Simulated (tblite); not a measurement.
# GFN1-xTB run of CH2Cl3Ge (SMILES Cl[C](Cl)(Cl)[GeH2])

Aim: the electrostatic solvation energy at fixed shape (ddCPCM, ε = 24.5) of CH2Cl3Ge at GFN1-xTB, from 2 runs. 

The results are computed with tblite 0.8.0.

6 further runs of the same task are left out: 1 for a known fault of the program, 5 set aside as unsound or not needed.

## (1) The structure to begin with

CH2Cl3Ge has 7 atoms, charge 0, and is taken as a doublet. As SMILES, `Cl[C](Cl)(Cl)[GeH2]`. Geometry: a GFN2-xTB relaxation, a rough one for these elements and not checked as a minimum.

Bond lengths: Cl1–C2 1.746 Å, C2–Cl3 1.747 Å, C2–Cl4 1.756 Å, C2–Ge5 2.078 Å, Ge5–H6 1.566 Å, Ge5–H7 1.566 Å. Angles: Cl1–C2–Cl3 111.2°, Cl1–C2–Cl4 110.3°, Cl1–C2–Ge5 113.0°, Cl3–C2–Cl4 110.3°, Cl3–C2–Ge5 113.0°, Cl4–C2–Ge5 98.4°, C2–Ge5–H6 98.3°, C2–Ge5–H7 98.4°, H6–Ge5–H7 99.9°.

## (2) Energy and gradient at GFN1-xTB

File input.xyz:

```xyz
7

Cl    -0.174190    -1.347360     1.810520
C      0.275480    -0.700290     0.252610
Cl     1.828020    -1.314140    -0.260700
Cl    -0.955060    -1.076260    -0.942660
Ge     0.155370     1.373040     0.170780
H     -1.393500     1.517800     0.351270
H      0.263890     1.547210    -1.381800
```

File job.py:

```python
import json
import numpy as np
from tblite.interface import Calculator
from tblite.interface import symbols_to_numbers

symbols = list(map(str, np.loadtxt("input.xyz", skiprows=2, usecols=0, dtype=str, ndmin=1)))
numbers = np.array(symbols_to_numbers(symbols))
positions = np.loadtxt("input.xyz", skiprows=2, usecols=(1, 2, 3), ndmin=2) / 0.52917721

calculator = Calculator("GFN1-xTB", numbers, positions, charge=0, uhf=1)
res = calculator.singlepoint()

print(f"Total energy: {res.get('energy') * 627.5095:.8f} kcal/mol")
eps = np.atleast_2d(res.get("orbital-energies")) * 27.211386
occ = np.atleast_2d(res.get("orbital-occupations"))
filled = occ.sum(axis=0) if eps.shape[0] == 1 else occ[0]
homo = np.nonzero(filled > 0.5)[0].max()
print(f"HOMO {eps[0, homo]:.4f} eV")
if homo + 1 < eps.shape[1]:
    print(f"LUMO {eps[0, homo + 1]:.4f} eV, gap {eps[0, homo + 1] - eps[0, homo]:.4f} eV")
mu = res.get("dipole") * 2.541746
print(f"Dipole moment: {np.linalg.norm(mu):.4f} D, components " + " ".join(f"{c:.4f}" for c in mu))
q = res.get("charges")
g = res.get("gradient")
print("atom     charge      dE/dx        dE/dy        dE/dz   (Eh/bohr)")
for i, s in enumerate(symbols):
    print(f"{s:<2}{i + 1:<3} {q[i]:9.4f} {g[i, 0]:12.7f} {g[i, 1]:12.7f} {g[i, 2]:12.7f}")
print(f"gradient norm {np.linalg.norm(g):.6f} Eh/bohr")
out = {k: np.asarray(res.get(k)).tolist() for k in ("energy", "gradient", "charges", "dipole", "orbital-energies", "orbital-occupations")}
out.update(symbols=symbols, positions=(positions * 0.529177210903).tolist())
json.dump(out, open("results.json", "w"))
```

On the command line:

```
$ python job.py
```

The log of the run:

```text
------------------------------------------------------------
  cycle        total energy    energy error   density error
------------------------------------------------------------
      1     -17.45975639933  -1.7489537E+01   3.0825196E-01
      2     -17.54534432627  -8.5587927E-02   1.9554315E-01
      3     -17.55410515077  -8.7608245E-03   1.0336424E-01
      4     -17.55475049670  -6.4534593E-04   1.1598006E-02
      5     -17.55542488881  -6.7439211E-04   5.8113591E-03
      6     -17.55548992454  -6.5035729E-05   1.2630671E-03
      7     -17.55549169509  -1.7705427E-06   4.2441119E-04
      8     -17.55549190036  -2.0527084E-07   4.9935900E-05
      9     -17.55549190239  -2.0305997E-09   2.3718245E-05
     10     -17.55549190306  -6.7702288E-10   3.6832721E-06
------------------------------------------------------------

 total:                                   0.010 sec
Total energy: -11016.23794635 kcal/mol
HOMO -10.1756 eV
LUMO -6.5209 eV, gap 3.6547 eV
Dipole moment: 0.6903 D, components 0.3766 0.4463 0.3681
atom     charge      dE/dx        dE/dy        dE/dz   (Eh/bohr)
Cl1     -0.0732   -0.0011126   -0.0005940    0.0015078
C 2      0.1824    0.0006413   -0.0111721    0.0007284
Cl3     -0.0737    0.0017098   -0.0006242   -0.0012177
Cl4     -0.0265    0.0000808    0.0040199    0.0001407
Ge5      0.1219    0.0136637    0.0099999    0.0131843
H 6     -0.0655   -0.0139519   -0.0009269   -0.0003876
H 7     -0.0654   -0.0010312   -0.0007027   -0.0139559
gradient norm 0.031672 Eh/bohr
```

It took 0.18 s on 1 thread of Intel Xeon Platinum 8259CL at 2.50GHz (Skylake/Cascade Lake), shared host.

## (3) The energy at GFN1-xTB (ddCPCM ε = 24.5)

File script.py:

```python
import json
import numpy as np
from ase import Atoms
from ase.units import Bohr
from tblite.ase import TBLite
from ase.units import kcal, mol as mol_
from ase.units import Debye

mol = Atoms(["Cl", "C", "Cl", "Cl", "Ge", "H", "H"], positions=Bohr * np.array([
    [-0.329171, -2.546141, 3.421387],
    [0.520582, -1.323356, 0.477364],
    [3.454457, -2.483365, -0.492652],
    [-1.804802, -2.033837, -1.781369],
    [0.293607, 2.594670, 0.322727],
    [-2.633333, 2.868226, 0.663804],
    [0.498680, 2.923803, -2.611224],
]))
start = mol.get_positions()

mol.calc = TBLite(
    method="GFN1-xTB",
    multiplicity=2,
    solvation=("ddX", 24.5, "cpcm"),
    verbosity=0,
)
print(f"Potential energy: {mol.get_potential_energy() / (kcal / mol_):.6f} kcal/mol")
print(f"Dipole: {np.linalg.norm(mol.get_dipole_moment()) / Debye:.4f} D")
for a, q in zip(mol, mol.get_charges()):
    print(f"{a.symbol}{a.index + 1} {q:+.4f}")
json.dump(dict(energy=mol.get_potential_energy(), forces=mol.get_forces().tolist(), dipole=mol.get_dipole_moment().tolist(), charges=mol.get_charges().tolist(),
               symbols=mol.get_chemical_symbols(), start=start.tolist(), final=mol.positions.tolist()), open("results.json", "w"))
```

On the command line:

```
$ python script.py
```

The log of the run:

```text
Potential energy: -11016.495742 kcal/mol
Dipole: 0.7284 D
Cl1 -0.0744
C2 +0.1859
Cl3 -0.0750
Cl4 -0.0271
Ge5 +0.1349
H6 -0.0722
H7 -0.0720
```

Run time: 0.36 s. Hardware: 1 thread of Intel Xeon Platinum 8259CL at 2.50GHz (Skylake/Cascade Lake), shared host.

## (4) Summary of results

Level: GFN1-xTB.

```
                                        quantity         value
                         gas phase: total energy  -17.55549 Eh
                        gas phase: dipole moment        0.69 D
gas phase: HOMO energy (as the program lists it)     -10.18 eV
gas phase: LUMO energy (as the program lists it)      -6.52 eV
             gas phase: largest force on an atom    1.104 eV/Å
                  ddCPCM, ε = 24.5: total energy  -17.55590 Eh
                 ddCPCM, ε = 24.5: dipole moment        0.73 D
      ddCPCM, ε = 24.5: largest force on an atom    1.065 eV/Å
energy change from gas to solvent at fixed shape     -0.011 eV
```

In words: The solvent model (ddCPCM, ε = 24.5) lowers the energy by 0.01 eV (−0.3 kcal/mol) at the same shape. It holds the electrostatic part alone, without cavity or dispersion terms. The largest force (ddCPCM, ε = 24.5) is 1.06 eV/Å: the shape isn't a stationary point for this species at this level. The largest force (gas phase) is 1.10 eV/Å: the shape isn't a stationary point for this species at this level.
